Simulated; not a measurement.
# TePb2Se: the cost of one run

Method: DFT PBE, scalar-relativistic, plane waves, PAW.

1 further run of the same task is left out (it didn't finish).

## Step 1: The starting structure

The structure is orthorhombic, space group Amm2 (No. 38). Conventional cell: a = 4.539 Å, b = 4.395 Å, c = 12.512 Å, α = 90.00°, β = 90.00°, γ = 90.00°. Around Te (site symmetry mm2) lie 5 Pb at 2.87 to 3.16 Å. Pb (site symmetry mm2) has 1 Se at 2.87 Å and 4 Te at 3.16 Å as nearest neighbours. Pb (site symmetry mm2) has 1 Te at 2.87 Å and 4 Se at 3.16 Å as nearest neighbours. Se (site symmetry mm2) is surrounded by 5 Pb at 2.87 to 3.16 Å.

Structure file:

```
CELL_PARAMETERS angstrom
4.53892 0.00000 0.00000
0.00000 2.19769 6.25583
0.00000 -2.19769 6.25583
ATOMIC_POSITIONS crystal
Te 0.00000 0.86129 0.86129
Pb 0.50000 0.36824 0.36824
Pb 0.00000 0.63176 0.63176
Se 0.50000 0.13871 0.13871
```

The start is an ordering of an alloy on its end members' structure types: elements ordered on the sites of the PbSe type, Te/Se on Se (Amm2, No. 38).

## Step 2: A first look at the guess

Contents of input.yaml:

```yaml
crystal:
  lattice:
    - [4.53892433, 0.0, 0.0]
    - [0.0, 2.19769396, 6.25582848]
    - [0.0, -2.19769396, 6.25582848]
  atoms:
    - { symbol: Te, position: [0.0, 0.86128997, 0.86128997] }
    - { symbol: Pb, position: [0.5, 0.36823928, 0.36823928] }
    - { symbol: Pb, position: [0.0, 0.63176072, 0.63176072] }
    - { symbol: Se, position: [0.5, 0.13871003, 0.13871003] }
basis:
  ecutwfc: 420
kpoints:
  mp_grid: { grid: [4, 4, 4] }
hamiltonian:
  xc: pbe
scf:
  occupations: { method: gaussian, width: 0.1 }
  lower_state_search: "off"
output:
  forces: true
  stress: true
  eigenvalues: true
```

Launch:

```console
$ dft run input.yaml --threads 4 --pin off --max-ram 8192MiB --backend cpu --events-out ev --progress --plain --runs-dir out
```

What time and memory should one allow on 4 threads of Arm Neoverse V2, shared host?

About 2.7 s, with a peak of 0.45 GiB.
